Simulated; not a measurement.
# PtF2: from a guess to a relaxed structure, part 2 of 3

The task: take a trial cell of PtF2 to zero force and stress.

DFT PBE, scalar-relativistic, plane waves, PAW. The steps go on from the part before.

## Step 4: Coarse relaxation

Edit input.yaml of step 3 so:

```diff
@@ -25 +25,6 @@
   spin_polarized: true
+relax:
+  adjacent_minimum: "off"
+  f_tol: 0.04
+  max_steps: 70
+  cell: { stress_tol: 0.4 }
```

Launch:

```
$ dft run input.yaml --threads 1 --pin off --max-ram 2048MiB --backend cpu --events-out ev --progress --plain --runs-dir out
```

The program printed:

```text
Warning: RAYON_NUM_THREADS=1 ignored (pool sized by the plan → 1); use --threads N
Engine: dft, aarch64-unknown-linux-gnu
Pseudopotentials: kind: paw
Pseudopotential: Pt, paw, valence charge 18, recommended cutoff 420 eV (normal), Pt.paw
Pseudopotential: F, paw, valence charge 7, recommended cutoff 420 eV (normal), F.paw
Functional definition: PBE
  parameter kappa = 0.804
  parameter beta = 0.06672455060314922
  exchange = pbe_x(kappa = kappa, mu = beta*pi^2/3)
  correlation = pbe_c(beta = beta)
Crystal: 3 atoms, lattice volume = 48.193 Å³
Basis set: ecut = 420 eV, 941 PW (Γ), exchange–correlation on 60×60×60 points (8 copies of the dense FFT grid, shifted against one another)
Bands: 21, of which v1, the nominal top of the filled ones, is band 16 counted from 1 (15 counted from 0)
Symmetry: 24 space group operations
Space group: F-43m (ITA 216), of the structure as read, at distance tolerance 3.6e-5 Å
Magnetic group: BNS 216.74 (UNI 1576), of the structure as read, at distance tolerance 3.6e-5 Å
k-points: 16 of 216 (time reversal used)
Non-local potential: Pt, projectors of the file, l = 0: 3, l = 1: 2, l = 2: 2, l = 3: 1
Non-local potential: F, projectors of the file, l = 0: 2, l = 1: 2, l = 2: 1
PAW form: soft (Blöchl's): semilocal exchange-correlation on the pseudo side does not see the compensation charge
PAW one-centre angular grid: Pt, 590 points (default); XC on 64 Gauss nodes
PAW one-centre angular grid: F, 110 points (default); XC on 64 Gauss nodes
Starting moments: Σ|m| = 1 μB on 1 of 3 sites
Initial wavefunctions: pseudopotential atomic-orbital guess
Functional: x = pbe(κ = 0.804, μ = 0.2195149727645171), c = pbe(β = 0.06672455060314922)
SCF iter   1: F=—  HF=-14139.882534 eV  |F-HF|=—  |Δ(HF+E_count)|=         —  Δρ=1.69e-1 (↑1.26e-1 ↓1.69e-1)  dr2=4.94e1  dr2_m=5.15e-1  M=0.175 μB ∫|m|=0.175 μB  β_m=0.30  ethr=3.10e-3  ⟨swp⟩=5.2  Hψ=2804  notcnv=0
preconditioner: auto → Kerker (q_TF=auto, 2.548 Å⁻¹)  [metal: Δε(μ)=0.012 eV  Ē_g=11.533 eV  σ=0.100 eV  W_gap=0.07  n_scr=14 (ndim 8)  ℏωp=26.2 eV  f_vac=0.077  D(μ)=10.31/eV (n_scr^D=180)]
spin=Collinear: Kerker preconditioning applied to the charge; magnetization (m = ρ↑ − ρ↓) channel mixes plain (no charge-response kernel on spin).
SCF iter   2: F=—  HF=-14133.292718 eV  |F-HF|=—  |Δ(HF+E_count)|=    6.59e0  Δρ=5.44e-2 (↑4.57e-2 ↓5.44e-2)  dr2=2.90e0  dr2_m=2.45e-1  M=1.476 μB ∫|m|=1.476 μB  β_m=1.00  ethr=3.10e-3  ⟨swp⟩=3.1  Hψ=1694  notcnv=0
SCF iter   3: F=—  HF=-14133.107782 eV  |F-HF|=—  |Δ(HF+E_count)|=   1.85e-1  Δρ=2.51e-2 (↑2.51e-2 ↓1.48e-2)  dr2=2.01e-1  dr2_m=9.65e-2  M=2.009 μB ∫|m|=2.010 μB  β_m=1.00  ethr=3.10e-3  ⟨swp⟩=2.1  Hψ=1376  notcnv=0
SCF iter   4: F=—  HF=-14133.171308 eV  |F-HF|=—  |Δ(HF+E_count)|=   6.35e-2  Δρ=8.86e-3 (↑8.86e-3 ↓6.81e-3)  dr2=5.47e-2  dr2_m=1.55e-3  M=2.009 μB ∫|m|=2.014 μB  β_m=1.00  ethr=6.28e-4  ⟨swp⟩=2.1  Hψ=1063  notcnv=0
SCF iter   5: F=—  HF=-14133.231869 eV  |F-HF|=—  |Δ(HF+E_count)|=   6.06e-2  Δρ=5.59e-3 (↑3.30e-3 ↓5.59e-3)  dr2=1.56e-2  dr2_m=2.69e-3  M=2.009 μB ∫|m|=2.018 μB  β_m=0.30  ethr=1.71e-4  ⟨swp⟩=2.0  Hψ=1207  notcnv=0
Mixer restart at iter 5: flushing history
spin-set hold released at iteration 5 (site moments contracting): the magnetisation degrees of freedom join the quasi-Newton model from the next iteration; the mixer history was flushed
SCF iter   6: F=—  HF=-14133.245722 eV  |F-HF|=—  |Δ(HF+E_count)|=   1.39e-2  Δρ=2.46e-3 (↑2.46e-3 ↓1.97e-3)  dr2=6.06e-3  dr2_m=3.48e-4  M=2.009 μB ∫|m|=2.021 μB  β_m=0.45  ethr=4.88e-5  ⟨swp⟩=1.6  Hψ=776  notcnv=0
SCF iter   7: F=—  HF=-14133.256465 eV  |F-HF|=—  |Δ(HF+E_count)|=   1.07e-2  Δρ=2.65e-3 (↑1.58e-3 ↓2.65e-3)  dr2=2.17e-3  dr2_m=9.92e-4  M=2.009 μB ∫|m|=2.024 μB  β_m=0.71  ethr=1.89e-5  ⟨swp⟩=1.0  Hψ=689  notcnv=0
SCF iter   8: F=—  HF=-14133.262463 eV  |F-HF|=—  |Δ(HF+E_count)|=   6.00e-3  Δρ=2.13e-3 (↑8.64e-4 ↓2.13e-3)  dr2=2.75e-3  dr2_m=4.19e-4  M=2.009 μB ∫|m|=2.029 μB  β_m=0.63  ethr=6.80e-6  ⟨swp⟩=2.2  Hψ=1156  notcnv=0
SCF iter   9: F=—  HF=-14133.262239 eV  |F-HF|=—  |Δ(HF+E_count)|=   2.24e-4  Δρ=1.70e-3 (↑3.76e-4 ↓1.70e-3)  dr2=7.90e-4  dr2_m=3.65e-4  M=2.009 μB ∫|m|=2.030 μB  β_m=0.81  ethr=6.80e-6  ⟨swp⟩=1.9  Hψ=878  notcnv=0
SCF iter  10: F=—  HF=-14133.262449 eV  |F-HF|=—  |Δ(HF+E_count)|=   2.11e-4  Δρ=5.50e-4 (↑1.04e-4 ↓5.50e-4)  dr2=1.24e-4  dr2_m=2.97e-5  M=2.009 μB ∫|m|=2.032 μB  β_m=0.91  ethr=2.47e-6  ⟨swp⟩=2.1  Hψ=1119  notcnv=0
SCF iter  11: F=—  HF=-14133.262463 eV  |F-HF|=—  |Δ(HF+E_count)|=   1.36e-5  Δρ=1.54e-4 (↑3.63e-5 ↓1.54e-4)  dr2=1.17e-5  dr2_m=2.24e-6  M=2.009 μB ∫|m|=2.032 μB  β_m=0.95  ethr=3.87e-7  ⟨swp⟩=1.6  Hψ=957  notcnv=0
SCF iter  12: F=—  HF=-14133.262512 eV  |F-HF|=—  |Δ(HF+E_count)|=   4.91e-5  Δρ=2.16e-5 (↑1.43e-5 ↓2.16e-5)  dr2=4.47e-7  dr2_m=3.25e-8  M=2.009 μB ∫|m|=2.031 μB  β_m=0.98  ethr=3.65e-8  ⟨swp⟩=2.3  Hψ=1060  notcnv=0
iter 13 did not close the SCF: its close was put off for a magnetic moment that had not settled (scf_convergence_deferred on its scf_iter line)
SCF iter  13: F=-14133.262512 eV  HF=-14133.262512 eV  |F-HF|=8.34e-9  |Δ(HF+E_count)|=   3.15e-7  Δρ=7.81e-6 (↑4.60e-6 ↓7.81e-6)  dr2=5.16e-8  dr2_m=6.75e-9  M=2.009 μB ∫|m|=2.031 μB  β_m=0.99  ethr=3.13e-10  ⟨swp⟩=5.0  Hψ=2866  notcnv=0
SCF iter  14: F=-14133.262512 eV  HF=-14133.262512 eV  |F-HF|=1.25e-9  |Δ(HF+E_count)|=   2.86e-8  Δρ=3.08e-6 (↑7.74e-7 ↓3.08e-6)  dr2=5.08e-9  dr2_m=9.77e-10  M=2.009 μB ∫|m|=2.031 μB  ethr=1.61e-10  ⟨swp⟩=2.0  Hψ=2165  notcnv=0
SCF 1 converged in 14 iterations: F = -14133.262512 eV  dr2 = 5.08e-9
relax step   1: F+E_penalty+E_count = -14133.26251249 eV  Δ(F+E_penalty+E_count) = +0.000e0 eV  max|allowed force component| = 8.250e-17 eV/Å  Δτ_max = 0.0000 Å  P = -10.161 GPa  Ω = 48.193 Å³  (14 SCF iters, dr2 threshold 1.00e-7 eV, accepted)
Crystal: 3 atoms, lattice volume = 41.483 Å³
Basis set: ecut = 420 eV, 869 PW (Γ), exchange–correlation on 60×60×60 points (8 copies of the dense FFT grid, shifted against one another)
Initial density: handed on by an earlier stage of this run
Starting moments: Σ|m| = 1 μB on 1 of 3 sites; this step starts from the density that it was given
Initial wavefunctions: those handed on with the density
iter 1 solved again at ethr=1.20e-3 eV; its pass at ethr=3.10e-3 eV (dr2=3.83e-1 eV) is discarded
SCF iter   1: F=—  HF=-14133.609308 eV  |F-HF|=—  |Δ(HF+E_count)|=         —  Δρ=2.02e-2 (↑6.37e-3 ↓2.02e-2)  dr2=3.80e-1  dr2_m=2.72e-2  M=2.009 μB ∫|m|=2.021 μB  β_m=0.30  ethr=1.20e-3  ⟨swp⟩=1.0  Hψ=3565  notcnv=0
preconditioner: auto → Kerker (q_TF=auto, 2.613 Å⁻¹)  [metal: Δε(μ)=0.025 eV  Ē_g=12.556 eV  σ=0.100 eV  W_gap=0.14  n_scr=14 (ndim 8)  ℏωp=28.2 eV  f_vac=0.049  D(μ)=6.29/eV (n_scr^D=112)]
spin=Collinear: Kerker preconditioning applied to the charge; magnetization (m = ρ↑ − ρ↓) channel mixes plain (no charge-response kernel on spin).
SCF iter   2: F=—  HF=-14133.564624 eV  |F-HF|=—  |Δ(HF+E_count)|=   4.47e-2  Δρ=5.51e-3 (↑5.51e-3 ↓5.34e-3)  dr2=2.65e-2  dr2_m=3.74e-3  M=2.009 μB ∫|m|=2.026 μB  β_m=0.31  ethr=1.19e-3  ⟨swp⟩=2.0  Hψ=806  notcnv=0
SCF iter   3: F=—  HF=-14133.561988 eV  |F-HF|=—  |Δ(HF+E_count)|=   2.64e-3  Δρ=3.92e-3 (↑3.92e-3 ↓2.67e-3)  dr2=9.37e-3  dr2_m=1.46e-3  M=2.009 μB ∫|m|=2.027 μB  β_m=0.45  ethr=8.28e-5  ⟨swp⟩=1.0  Hψ=904  notcnv=0
SCF iter   4: F=—  HF=-14133.561400 eV  |F-HF|=—  |Δ(HF+E_count)|=   5.88e-4  Δρ=2.73e-3 (↑1.58e-3 ↓2.73e-3)  dr2=3.62e-3  dr2_m=8.71e-4  M=2.009 μB ∫|m|=2.028 μB  β_m=0.47  ethr=2.93e-5  ⟨swp⟩=2.4  Hψ=1035  notcnv=0
SCF iter   5: F=—  HF=-14133.561273 eV  |F-HF|=—  |Δ(HF+E_count)|=   1.28e-4  Δρ=1.18e-3 (↑7.13e-4 ↓1.18e-3)  dr2=4.34e-4  dr2_m=2.45e-4  M=2.009 μB ∫|m|=2.028 μB  β_m=0.73  ethr=1.13e-5  ⟨swp⟩=2.1  Hψ=896  notcnv=0
SCF iter   6: F=—  HF=-14133.561359 eV  |F-HF|=—  |Δ(HF+E_count)|=   8.60e-5  Δρ=3.14e-4 (↑1.32e-4 ↓3.14e-4)  dr2=5.10e-5  dr2_m=1.06e-5  M=2.009 μB ∫|m|=2.027 μB  β_m=0.87  ethr=1.36e-6  ⟨swp⟩=2.4  Hψ=1109  notcnv=0
SCF iter   7: F=—  HF=-14133.561366 eV  |F-HF|=—  |Δ(HF+E_count)|=   7.57e-6  Δρ=9.32e-5 (↑3.88e-5 ↓9.32e-5)  dr2=7.27e-6  dr2_m=6.08e-7  M=2.009 μB ∫|m|=2.027 μB  β_m=0.93  ethr=1.59e-7  ⟨swp⟩=2.2  Hψ=1000  notcnv=0
SCF iter   8: F=—  HF=-14133.561369 eV  |F-HF|=—  |Δ(HF+E_count)|=   2.70e-6  Δρ=2.10e-5 (↑1.51e-5 ↓2.10e-5)  dr2=4.32e-7  dr2_m=3.90e-8  M=2.009 μB ∫|m|=2.027 μB  β_m=0.97  ethr=2.27e-8  ⟨swp⟩=2.1  Hψ=937  notcnv=0
SCF iter   9: F=-14133.561369 eV  HF=-14133.561369 eV  |F-HF|=7.18e-9  |Δ(HF+E_count)|=   4.27e-7  Δρ=8.17e-6 (↑3.23e-6 ↓8.17e-6)  dr2=4.47e-8  dr2_m=4.03e-9  M=2.009 μB ∫|m|=2.027 μB  ethr=9.37e-10  ⟨swp⟩=5.0  Hψ=2538  notcnv=0
SCF 2 converged in 9 iterations: F = -14133.561369 eV  dr2 = 4.47e-8
relax step   2: F+E_penalty+E_count = -14133.56136933 eV  Δ(F+E_penalty+E_count) = -2.989e-1 eV  max|allowed force component| = 7.344e-17 eV/Å  Δτ_max = 0.0000 Å  P = -1.613 GPa  Ω = 41.483 Å³  energy of the carried Pulay correction = +2.506e-2 eV  (9 SCF iters, dr2 threshold 3.00e-7 eV, accepted)
Crystal: 3 atoms, lattice volume = 40.422 Å³
Basis set: ecut = 420 eV, 749 PW (Γ), exchange–correlation on 60×60×60 points (8 copies of the dense FFT grid, shifted against one another)
iter 1 solved again at ethr=3.04e-5 eV; its pass at ethr=3.10e-3 eV (dr2=9.72e-3 eV) is discarded
SCF iter   1: F=—  HF=-14133.570452 eV  |F-HF|=—  |Δ(HF+E_count)|=         —  Δρ=3.12e-3 (↑1.12e-3 ↓3.12e-3)  dr2=9.29e-3  dr2_m=6.95e-4  M=2.009 μB ∫|m|=2.025 μB  β_m=0.30  ethr=3.04e-5  ⟨swp⟩=1.0  Hψ=3462  notcnv=0
preconditioner: auto → Kerker (q_TF=auto, 2.624 Å⁻¹)  [metal: Δε(μ)=0.027 eV  Ē_g=12.832 eV  σ=0.100 eV  W_gap=0.15  n_scr=14 (ndim 8)  ℏωp=28.6 eV  f_vac=0.046  D(μ)=5.89/eV (n_scr^D=88)]
spin=Collinear: Kerker preconditioning applied to the charge; magnetization (m = ρ↑ − ρ↓) channel mixes plain (no charge-response kernel on spin).
SCF iter   2: F=—  HF=-14133.569254 eV  |F-HF|=—  |Δ(HF+E_count)|=   1.20e-3  Δρ=9.96e-4 (↑9.96e-4 ↓8.19e-4)  dr2=1.08e-3  dr2_m=1.04e-4  M=2.009 μB ∫|m|=2.026 μB  β_m=0.34  ethr=2.90e-5  ⟨swp⟩=1.0  Hψ=672  notcnv=0
SCF iter   3: F=—  HF=-14133.569109 eV  |F-HF|=—  |Δ(HF+E_count)|=   1.45e-4  Δρ=6.71e-4 (↑6.71e-4 ↓4.31e-4)  dr2=3.13e-4  dr2_m=3.41e-5  M=2.009 μB ∫|m|=2.026 μB  β_m=0.50  ethr=3.38e-6  ⟨swp⟩=1.0  Hψ=672  notcnv=0
SCF iter   4: F=—  HF=-14133.569080 eV  |F-HF|=—  |Δ(HF+E_count)|=   2.90e-5  Δρ=5.15e-4 (↑2.44e-4 ↓5.15e-4)  dr2=1.28e-4  dr2_m=2.33e-5  M=2.009 μB ∫|m|=2.026 μB  β_m=0.48  ethr=9.77e-7  ⟨swp⟩=2.8  Hψ=1105  notcnv=0
SCF iter   5: F=—  HF=-14133.569072 eV  |F-HF|=—  |Δ(HF+E_count)|=   7.17e-6  Δρ=1.91e-4 (↑1.27e-4 ↓1.91e-4)  dr2=1.35e-5  dr2_m=5.90e-6  M=2.009 μB ∫|m|=2.026 μB  β_m=0.71  ethr=4.00e-7  ⟨swp⟩=1.5  Hψ=776  notcnv=0
SCF iter   6: F=—  HF=-14133.569075 eV  |F-HF|=—  |Δ(HF+E_count)|=   3.00e-6  Δρ=4.01e-5 (↑2.84e-5 ↓4.01e-5)  dr2=1.23e-6  dr2_m=1.75e-7  M=2.009 μB ∫|m|=2.026 μB  β_m=0.86  ethr=4.23e-8  ⟨swp⟩=3.0  Hψ=1194  notcnv=0
iter 7 did not close the SCF: its close was put off for a magnetic moment that had not settled (scf_convergence_deferred on its scf_iter line)
SCF iter   7: F=-14133.569076 eV  HF=-14133.569076 eV  |F-HF|=8.72e-8  |Δ(HF+E_count)|=   5.64e-7  Δρ=1.18e-5 (↑7.38e-6 ↓1.18e-5)  dr2=1.47e-7  dr2_m=1.12e-8  M=2.009 μB ∫|m|=2.026 μB  β_m=0.93  ethr=9.37e-10  ⟨swp⟩=5.0  Hψ=2706  notcnv=0
SCF iter   8: F=-14133.569076 eV  HF=-14133.569076 eV  |F-HF|=1.79e-8  |Δ(HF+E_count)|=   1.16e-7  Δρ=3.28e-6 (↑2.87e-6 ↓3.28e-6)  dr2=1.54e-8  dr2_m=8.33e-10  M=2.009 μB ∫|m|=2.026 μB  ethr=4.59e-10  ⟨swp⟩=2.0  Hψ=2167  notcnv=0
SCF 3 converged in 8 iterations: F = -14133.569076 eV  dr2 = 1.54e-8
relax step   3: F+E_penalty+E_count = -14133.56907605 eV  Δ(F+E_penalty+E_count) = -7.707e-3 eV  max|allowed force component| = 1.681e-16 eV/Å  Δτ_max = 0.0000 Å  P = +0.645 GPa  Ω = 40.422 Å³  energy of the carried Pulay correction = +2.936e-2 eV  (8 SCF iters, dr2 threshold 3.00e-7 eV, accepted)
[... 14 lines left out ...]
relax step   4: F+E_penalty+E_count = -14133.56842967 eV  Δ(F+E_penalty+E_count) = +6.464e-4 eV  max|allowed force component| = 1.596e-16 eV/Å  Δτ_max = 0.0000 Å  P = -0.024 GPa  Ω = 40.720 Å³  energy of the carried Pulay correction = +2.815e-2 eV  (7 SCF iters, dr2 threshold 3.00e-7 eV, accepted)
[... 13 lines left out ...]
relax step   5: F+E_penalty+E_count = -14133.55820060 eV  Δ(F+E_penalty+E_count) = +1.023e-2 eV  max|allowed force component| = 1.380e-16 eV/Å  Δτ_max = 0.0000 Å  P = -0.644 GPa  Ω = 40.720 Å³  stress off target by 6.44e-1 GPa  SCF on the basis re-selected at this cell (its energy is not comparable with the rows above)  (7 SCF iters)
[... 15 lines left out ...]
relax step   6: F+E_penalty+E_count = -14133.55985434 eV  Δ(F+E_penalty+E_count) = -1.654e-3 eV  max|allowed force component| = 1.342e-16 eV/Å  Δτ_max = 0.0000 Å  P = +0.034 GPa  Ω = 40.432 Å³  energy of the carried Pulay correction = +1.103e-3 eV  (7 SCF iters, dr2 threshold 3.00e-7 eV, accepted)
iter 1 solved again at ethr=2.26e-8 eV; its pass at ethr=3.10e-3 eV (dr2=7.23e-6 eV) is discarded
SCF iter   1: F=—  HF=-14133.558393 eV  |F-HF|=—  |Δ(HF+E_count)|=         —  Δρ=5.36e-5 (↑5.36e-5 ↓4.79e-5)  dr2=6.49e-7  dr2_m=8.54e-9  M=2.009 μB ∫|m|=2.026 μB  β_m=0.30  ethr=2.26e-8  ⟨swp⟩=3.0  Hψ=4630  notcnv=0
preconditioner: auto → Kerker (q_TF=auto, 2.624 Å⁻¹)  [metal: Δε(μ)=0.022 eV  Ē_g=12.847 eV  σ=0.100 eV  W_gap=0.12  n_scr=14 (ndim 8)  ℏωp=28.6 eV  f_vac=0.049  D(μ)=5.77/eV (n_scr^D=88)]
spin=Collinear: Kerker preconditioning applied to the charge; magnetization (m = ρ↑ − ρ↓) channel mixes plain (no charge-response kernel on spin).
SCF iter   2: F=—  HF=-14133.558396 eV  |F-HF|=—  |Δ(HF+E_count)|=   3.45e-6  Δρ=3.43e-5 (↑3.43e-5 ↓2.92e-5)  dr2=2.53e-7  dr2_m=9.18e-9  M=2.009 μB ∫|m|=2.026 μB  β_m=0.45  ethr=2.03e-9  ⟨swp⟩=2.2  Hψ=1045  notcnv=0
SCF iter   3: F=—  HF=-14133.558397 eV  |F-HF|=—  |Δ(HF+E_count)|=   1.52e-7  Δρ=1.69e-5 (↑1.69e-5 ↓1.48e-5)  dr2=6.06e-8  dr2_m=1.60e-9  M=2.009 μB ∫|m|=2.026 μB  β_m=0.64  ethr=7.91e-10  ⟨swp⟩=1.5  Hψ=803  notcnv=0
SCF iter   4: F=—  HF=-14133.558397 eV  |F-HF|=—  |Δ(HF+E_count)|=   6.60e-8  Δρ=5.89e-6 (↑3.60e-6 ↓5.89e-6)  dr2=2.11e-8  dr2_m=1.21e-9  M=2.009 μB ∫|m|=2.026 μB  β_m=0.54  ethr=1.90e-10  ⟨swp⟩=2.0  Hψ=971  notcnv=0
SCF iter   5: F=—  HF=-14133.558397 eV  |F-HF|=—  |Δ(HF+E_count)|=   1.75e-9  Δρ=2.66e-6 (↑1.13e-6 ↓2.66e-6)  dr2=2.25e-9  dr2_m=8.72e-10  M=2.009 μB ∫|m|=2.026 μB  β_m=0.73  ethr=6.60e-11  ⟨swp⟩=2.0  Hψ=1028  notcnv=0
SCF iter   6: F=-14133.558397 eV  HF=-14133.558397 eV  |F-HF|=1.00e-10  |Δ(HF+E_count)|=  8.77e-10  Δρ=7.35e-7 (↑2.88e-7 ↓7.35e-7)  dr2=2.81e-10  dr2_m=5.67e-11  M=2.009 μB ∫|m|=2.026 μB  ethr=6.00e-12  ⟨swp⟩=3.1  Hψ=1843  notcnv=0
SCF 7 converged in 6 iterations: F = -14133.558397 eV  dr2 = 2.81e-10
relax step   7: F+E_penalty+E_count = -14133.55839658 eV  Δ(F+E_penalty+E_count) = +1.458e-3 eV  max|allowed force component| = 1.820e-16 eV/Å  Δτ_max = 0.0000 Å  P = -0.008 GPa  Ω = 40.432 Å³  stress off target by 8.15e-3 GPa  SCF on the basis re-selected at this cell (its energy is not comparable with the rows above)  (6 SCF iters)
basis re-selected at this cell: Δ(F+E_penalty+E_count) = +1.458e-3 eV, ΔP = -0.042 GPa vs the last step (what re-selecting the basis moved, of the pressure what is left beyond the Pulay correction that the steps carried, after the strain that the cell walked since its last selection, with what the two solves' SCF thresholds leave and, on support functions, any second-order correction that the steps lacked; it is no measure of the basis error at this ecutwfc). This SCF's stress stands 8.15e-3 GPa from its target on what of the cell is left free (relax.cell.stress_tol is 4.00e-1 GPa) and its largest allowed force component is 1.82e-16 eV/Å (relax.f_tol is 4.00e-2 eV/Å): within both
SCF converged after 6 iterations
Magnetization: 2.0093 μB (17.0046 up, 14.9954 down)
Absolute magnetization: 2.0263 μB (∫|ρ↑−ρ↓|, with the PAW one-centre terms)
Spin contamination: 0.0020 ħ² per cell (⟨S²⟩ above its minimum at these occupations)
Per-site moments (μB) at R_I (Å): [(1.3129553913137435, 0.973163798570375), (0.18833447609824464, 0.973163798570375), (0.2791284990449311, 0.973163798570375)]
Free energy (F): -14133.558397 eV
Harris-Foulkes:  -14133.558397 eV  (|F-HF|=1.00e-10)
Internal energy: -14133.529545 eV  (E = F + TS)
E sigma→0 (E₀):  -14133.543971 eV
Entropy (-TS):   -0.028851 eV (-9.617 meV/atom)
Fermi energy:    8.869676 eV
--- Per-component energies (eV) ---
  E_band       = -366.062231
  E_kinetic    = 1041.649330
  E_local      = -3092.318078  (includes V_loc(G=0)·N_el)
  E_nonlocal   = 352.094947
  E_hartree    = 1124.815444
  E_xc         = -414.721673
  E_vxc        = -498.378635  (∫ρ·V_xc dr)
  E_paw        = -9854.434816  (= ΣΔE_a)
  E_vpaw       = -418.745124  (= ΣTr[D̂ρ^β])
  E_aug_tail   = 0.004277  (compensation charges beyond the density's cutoff)
  E_ewald      = -3290.618976
  E_smearing   = -0.028851  (= −TS)
  E_closure    = -0.000000  (closes the sum)
  Σ components = -14133.558397   (vs F -14133.558397, Δ=0.00e0)
--- Forces (eV/Å), atoms counted from 1 ---
  atom   1  Pt     0.00000000     0.00000000     0.00000000
  atom   2  F      0.00000000    -0.00000000     0.00000000
  atom   3  F     -0.00000000     0.00000000    -0.00000000
  max |Σ_I F_I| component: 2.08e-17 eV/Å
--- Stress (GPa, compression-positive) ---
       -0.008152       0.000000       0.000000
        0.000000      -0.008152      -0.000000
        0.000000      -0.000000      -0.008152
  P = ⅓ Tr σ = -0.0082 GPa (-0.082 kbar)
--- Band table (eV; the first three rows and the last of 32) ---
  k-point 0 ↑: bands = ["-88.9978", "-43.3305", "-43.3305", "-43.3305", "-14.5953", "-12.1846", "3.2009", "3.2009", "3.2009", "6.0596", "6.0596", "6.0596", "6.9357", "6.9357", "8.2136", "8.3497", "8.3497", "8.3497", "22.3579", "22.3579", "22.3579"]
  k-point 1 ↑: bands = ["-88.9978", "-43.3324", "-43.3308", "-43.3308", "-14.5348", "-12.2386", "3.1277", "3.1960", "3.1960", "5.7733", "5.7733", "5.8998", "7.4305", "7.4305", "7.8707", "8.2585", "8.2585", "9.3292", "20.0678", "21.6932", "21.6932"]
  k-point 2 ↑: bands = ["-88.9978", "-43.3361", "-43.3314", "-43.3314", "-14.4069", "-12.3516", "2.9353", "3.1447", "3.1447", "5.6461", "5.6461", "5.9530", "7.4018", "7.9888", "7.9888", "8.1056", "8.1056", "11.1230", "17.0053", "20.6713", "20.6713"]
  k-point 15 ↓: bands = ["-88.2152", "-42.3661", "-42.3636", "-42.3626", "-13.7489", "-12.1756", "3.2323", "3.7112", "4.1976", "5.9473", "6.4523", "6.7876", "7.9824", "8.1624", "8.6071", "8.8146", "8.9897", "13.1869", "16.4962", "19.6871", "20.1397"]
--- Relaxed structure (5 steps of the walk, 5 accepted, 2 SCFs on fresh bases) ---
  F+E_penalty+E_count = -14133.55839658 eV   max|allowed force component| = 1.820e-16 eV/Å   (the final SCF, on the basis selected at the relaxed cell)
  cell:  # Å, volume = 40.4319 Å³
    - [-5.857399958839529e-33, 2.7241521506434174, 2.7241521506434174]
    - [2.7241521506434174, -2.1198870728526024e-33, 2.7241521506434174]
    - [2.7241521506434174, 2.7241521506434174, -1.2027274787080649e-33]
  atoms:
    - { symbol: Pt, position: [0.75, 0.75, 0.75] }
    - { symbol: F, position: [0.25, 0.25, 0.25] }
    - { symbol: F, position: [0.5, 0.5, 0.5] }
--- Löwdin populations: 3 sites ---
  site symbol       q [e]    m [muB]
     0     Pt     16.9122     1.5097
     1      F      7.5418     0.1931
     2      F      7.4263     0.3003
  spilling = 0.003742 (of n_electrons = 32.000000)
```

It took 20 s on 1 thread of Arm Neoverse V2, shared host; peak memory 0.31 GiB.

The steps of the relaxation:

```
step  E - E(step 1) (eV/cell)  largest force component (eV/Å)  pressure (GPa)  volume (Å³)
   1                   0.0000                          0.0000          -10.16        48.19
   2                  -0.2989                          0.0000           -1.61        41.48
   3                  -0.3066                          0.0000            0.64        40.42
   4                  -0.3059                          0.0000           -0.02        40.72
   5                  -0.2957                          0.0000           -0.64        40.72
   6                  -0.2973                          0.0000            0.03        40.43
   7                  -0.2959                          0.0000           -0.01        40.43
```

Step 1 is the start. Steps 5, 7 each repeat the geometry before them on a plane-wave basis chosen anew, so the energy can jump there without any move. The walk judges its steps with a correction for the finite basis (Pulay term) that this column leaves out, so accepted steps can climb here and lower ones be refused.

Lengths and angles in the start's conventional setting:

|  | before | after | change |
| --- | --- | --- | --- |
| a (Å) | 5.777 | 5.448 | -5.7 % |
| b (Å) | 5.777 | 5.448 | -5.7 % |
| c (Å) | 5.777 | 5.448 | -5.7 % |
| volume (Å³/atom) | 16.06 | 13.48 | -16.1 % |
| shortest distance (Å) | 2.501 | 2.359 | -5.7 % |
| space group (0.01 Å) | F-43m | F-43m | same |

The run keeps the 24 symmetry operations of the start, so it could not have lowered the symmetry.

By site:

| atom | moment in the atom's sphere (μB) | Löwdin electrons |
| --- | --- | --- |
| Pt1 | 1.31 | 16.91 |
| F2 | 0.19 | 7.54 |
| F3 | 0.28 | 7.43 |

[end of part 2 of 3]
